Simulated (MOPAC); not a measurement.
# CH8N2OSi (SMILES NC(O)N[SiH3]): PM6-D3

Aim: the vertical ionisation energy of CH8N2OSi at PM6-D3, from 2 runs. 

The results are computed with MOPAC 23.2.5.

7 further runs of the same task are left out: 7 set aside as unsound or not needed.

### Step 1. Starting point

CH8N2OSi has 13 atoms, charge 0, and is taken as a singlet. SMILES: `NC(O)N[SiH3]`. Geometry: optimised at PM6-D3. This is one conformer, not always the lowest.

Bond lengths: N1–C2 1.479 Å, C2–O3 1.429 Å, C2–N4 1.480 Å, N4–Si5 1.744 Å, N1–H6 1.017 Å, N1–H7 1.015 Å, C2–H8 1.121 Å, O3–H9 0.983 Å, N4–H10 1.032 Å, Si5–H11 1.469 Å, Si5–H12 1.472 Å, Si5–H13 1.473 Å. Some angles: N1–C2–O3 107.5°, N1–C2–N4 113.5°, O3–C2–N4 104.5°, C2–N4–Si5 127.7°, N1–C2–H8 112.3°, O3–C2–H8 105.7°, N4–C2–H8 112.6°, C2–N1–H6 113.6°, C2–N1–H7 113.5°, C2–O3–H9 112.4°.

### Step 2. Vibrational wavenumbers at PM6-D3

File ch8n2osi.mop:

```
PM6-D3 FORCE THERMO(298,398,100) AUX(PRECISION=6) T=10M THREADS=1


N     -1.162826 +1    -0.548499 +1     1.303751 +1
C     -0.345005 +1    -0.855298 +1     0.110450 +1
O      0.391542 +1    -2.047817 +1     0.389009 +1
N      0.692444 +1     0.162434 +1    -0.171380 +1
Si     0.540662 +1     1.597617 +1    -1.149784 +1
H     -0.670749 +1     0.000608 +1     2.004068 +1
H     -2.035975 +1    -0.079699 +1     1.086782 +1
H     -0.974101 +1    -1.089406 +1    -0.787858 +1
H      0.260578 +1    -2.361345 +1     1.311732 +1
H      1.607922 +1    -0.133112 +1     0.201429 +1
H      0.758082 +1     1.352973 +1    -2.582267 +1
H      1.546534 +1     2.564694 +1    -0.679493 +1
H     -0.820704 +1     2.132449 +1    -0.979161 +1
```

Command:

```console
$ mopac ch8n2osi.mop
```

ch8n2osi.out, cut to the lines that bear on the results:

```text
MOPAC v23.2.5
PM6-D3 CALCULATION RESULTS
[...]
           Empirical Formula: C H8 N2 O Si  =    13 atoms
      MOLECULAR POINT GROUP   :   C1
[...]
 DIPOLE           X         Y         Z       TOTAL
 POINT-CHG.    -1.132    -1.669     0.035     2.017
 HYBRID        -0.408     0.894    -0.627     1.166
 SUM           -1.540    -0.775    -0.592     1.823
          GRADIENT NORM =   0.06820
[...]
          ZERO POINT ENERGY      56.564 KCAL/MOL
[...]
 FREQUENCY            42.40         C  2 -- O  3         +13.7% (693.9%)      0.1%
[...]
 FREQUENCY            65.65         Si 5 -- H 12         +27.6% (574.9%)      0.1%
[...]
 FREQUENCY          2649.77         C  2 -- H  8         +96.5% ( 99.5%)    100.0%
[...]
 FREQUENCY          2759.19         N  4 -- H 10         +98.5% ( 99.7%)     99.9%
[...]
 FREQUENCY          2802.10         N  1 -- H  6         +56.5% ( 76.7%)     98.0%
[...]
 FREQUENCY          2834.94         N  1 -- H  7         +57.5% ( 74.8%)     98.3%
[...]
   TEMP. (K)   PARTITION FUNCTION   H.O.F.    ENTHALPY  HEAT CAPACITY ENTROPY
                                   KCAL/MOL   CAL/MOLE    CAL/K/MOL  CAL/K/MOL
 298.00  VIB.     0.1978D+03                  3230.0668    21.0535    21.3456
         ROT.     0.1633D+06                   888.2803     2.9808    26.8338
         INT.     0.3229D+08                  4118.3471    24.0344    48.1794
         TRA.     0.8555D+27                  1480.4672     4.9680    39.4728
         TOT.                      -63.875    5598.8143    29.0024    87.6522
 298.00  VIB.     0.1978D+03                  3230.0668    21.0535    21.3456
         ROT.     0.1633D+06                   888.2803     2.9808    26.8338
[...]
           FORCE CONSTANT IN CARTESIAN COORDINATES (Millidynes/A)
    ATOM   CHEMICAL       X               Y               Z
   NUMBER   SYMBOL  FORCE CONSTANT  FORCE CONSTANT  FORCE CONSTANT
      1       N        7.741315        4.140991        5.885134
      2       C        7.619394        7.053132        7.535113
      3       O        3.676064        6.365800        0.544675
      4       N        2.588692        7.888846        5.995061
      5      Si        4.616297        6.322854        4.761958
      6       H        1.615533        0.472218        3.697601
      7       H        1.557884        2.645077        1.505857
      8       H        1.227715        1.314478        2.976680
      9       H        1.963492        2.467475        0.062860
     10       H        0.518968        2.547258        2.291917
[...]
 * JOB ENDED NORMALLY *
[...]
```

Run time: 0.3 s. Hardware: 1 thread of Arm Neoverse V2, shared host.

### Step 3. The doublet cation: the energy at PM6-D3

File input.mop:

```
PM6-D3 CHARGE=1 UHF DOUBLET DISP 1SCF AUX(PRECISION=6) T=10M THREADS=1
CH8N2OSi

N -1.162826 1 -0.548499 1 1.303751 1
C -0.345005 1 -0.855298 1 0.110450 1
O 0.391542 1 -2.047817 1 0.389009 1
N 0.692444 1 0.162434 1 -0.171380 1
Si 0.540662 1 1.597617 1 -1.149784 1
H -0.670749 1 0.000608 1 2.004068 1
H -2.035975 1 -0.079699 1 1.086782 1
H -0.974101 1 -1.089406 1 -0.787858 1
H 0.260578 1 -2.361345 1 1.311732 1
H 1.607922 1 -0.133112 1 0.201429 1
H 0.758082 1 1.352973 1 -2.582267 1
H 1.546534 1 2.564694 1 -0.679493 1
H -0.820704 1 2.132449 1 -0.979161 1
```

Command:

```console
$ mopac input.mop
```

input.out, cut to the lines that bear on the results:

```text
MOPAC v23.2.5
PM6-D3 CALCULATION RESULTS
[...]
           Empirical Formula: C H8 N2 O Si  =    13 atoms
      MOLECULAR POINT GROUP   :   C1
[...]
     SCF FIELD WAS ACHIEVED
[...]
                              SUM =        148.74330 KCAL/MOL = FINAL HEAT OF FORMATION
          TOTAL ENERGY            =       -946.62157 EV
          ELECTRONIC ENERGY       =      -3427.94923 EV
          CORE-CORE REPULSION     =       2481.32766 EV
          COSMO AREA              =        136.24 SQUARE ANGSTROMS
          COSMO VOLUME            =        127.82 CUBIC ANGSTROMS
          IONIZATION POTENTIAL    =         15.331787 EV
          ALPHA SOMO LUMO (EV)    =        -15.941 -5.408
          BETA  SOMO LUMO (EV)    =        -15.332 -8.593
          NO. OF ALPHA ELECTRONS  =         16
          NO. OF BETA  ELECTRONS  =         15
          MOLECULAR WEIGHT        =         92.1725         POINT GROUP:  C1
[...]
              NET ATOMIC CHARGES AND DIPOLE CONTRIBUTIONS
  ATOM NO.   TYPE          CHARGE      No. of ELECS.   s-Pop       p-Pop       d-Pop
    1          N          -0.466642        5.4666     1.58973     3.87691
    2          C           0.304848        3.6952     1.11805     2.57711
    3          O          -0.492137        6.4921     1.82513     4.66701
    4          N          -0.247680        5.2477     1.56611     3.68157
    5         Si           0.530293        3.4697     1.17404     1.70817     0.58749
    6          H           0.248425        0.7516     0.75157
    7          H           0.263530        0.7365     0.73647
    8          H           0.223327        0.7767     0.77667
    9          H           0.358580        0.6414     0.64142
   10          H           0.299435        0.7006     0.70057
   11          H           0.012686        0.9873     0.98731
   12          H          -0.010031        1.0100     1.01003
[...]
 DIPOLE           X         Y         Z       TOTAL
 POINT-CHG.    -0.404     2.934    -0.458     2.997
 HYBRID         0.656    -0.161     0.944     1.161
 SUM            0.252     2.773     0.487     2.826
[...]
                    (S**2)  =    0.771036
[...]
 * JOB ENDED NORMALLY *
[...]
```

Wall time 0.04 s (1 thread of Arm Neoverse V2, shared host).

### Step 4. Results

Level: PM6-D3.

| quantity | value |
| --- | --- |
| run 2, PM6-D3: heat of formation | -63.9 kcal/mol |
| run 2, PM6-D3: lowest harmonic wavenumber | 42 cm⁻¹ |
| run 2, PM6-D3: highest harmonic wavenumber | 2835 cm⁻¹ |
| run 2, PM6-D3: zero-point energy | 236.7 kJ/mol |
| doublet cation: total energy | -34.78770 Eh |
| doublet cation: HOMO energy (over α and β) | -15.33 eV |
| doublet cation: LUMO energy (over α and β) | -8.59 eV |
| doublet cation: dispersion energy | -10.43 kJ/mol |
| doublet cation: heat of formation | 148.7 kcal/mol |
| doublet cation: ⟨S²⟩ | 0.771 |
| vertical ionisation energy (to the doublet cation) | 9.220 eV |

**Reading.** The vertical ionisation energy comes to 9.22 eV (213 kcal/mol). All 33 modes (run 2, PM6-D3) are real, so the shape is a minimum at this level.
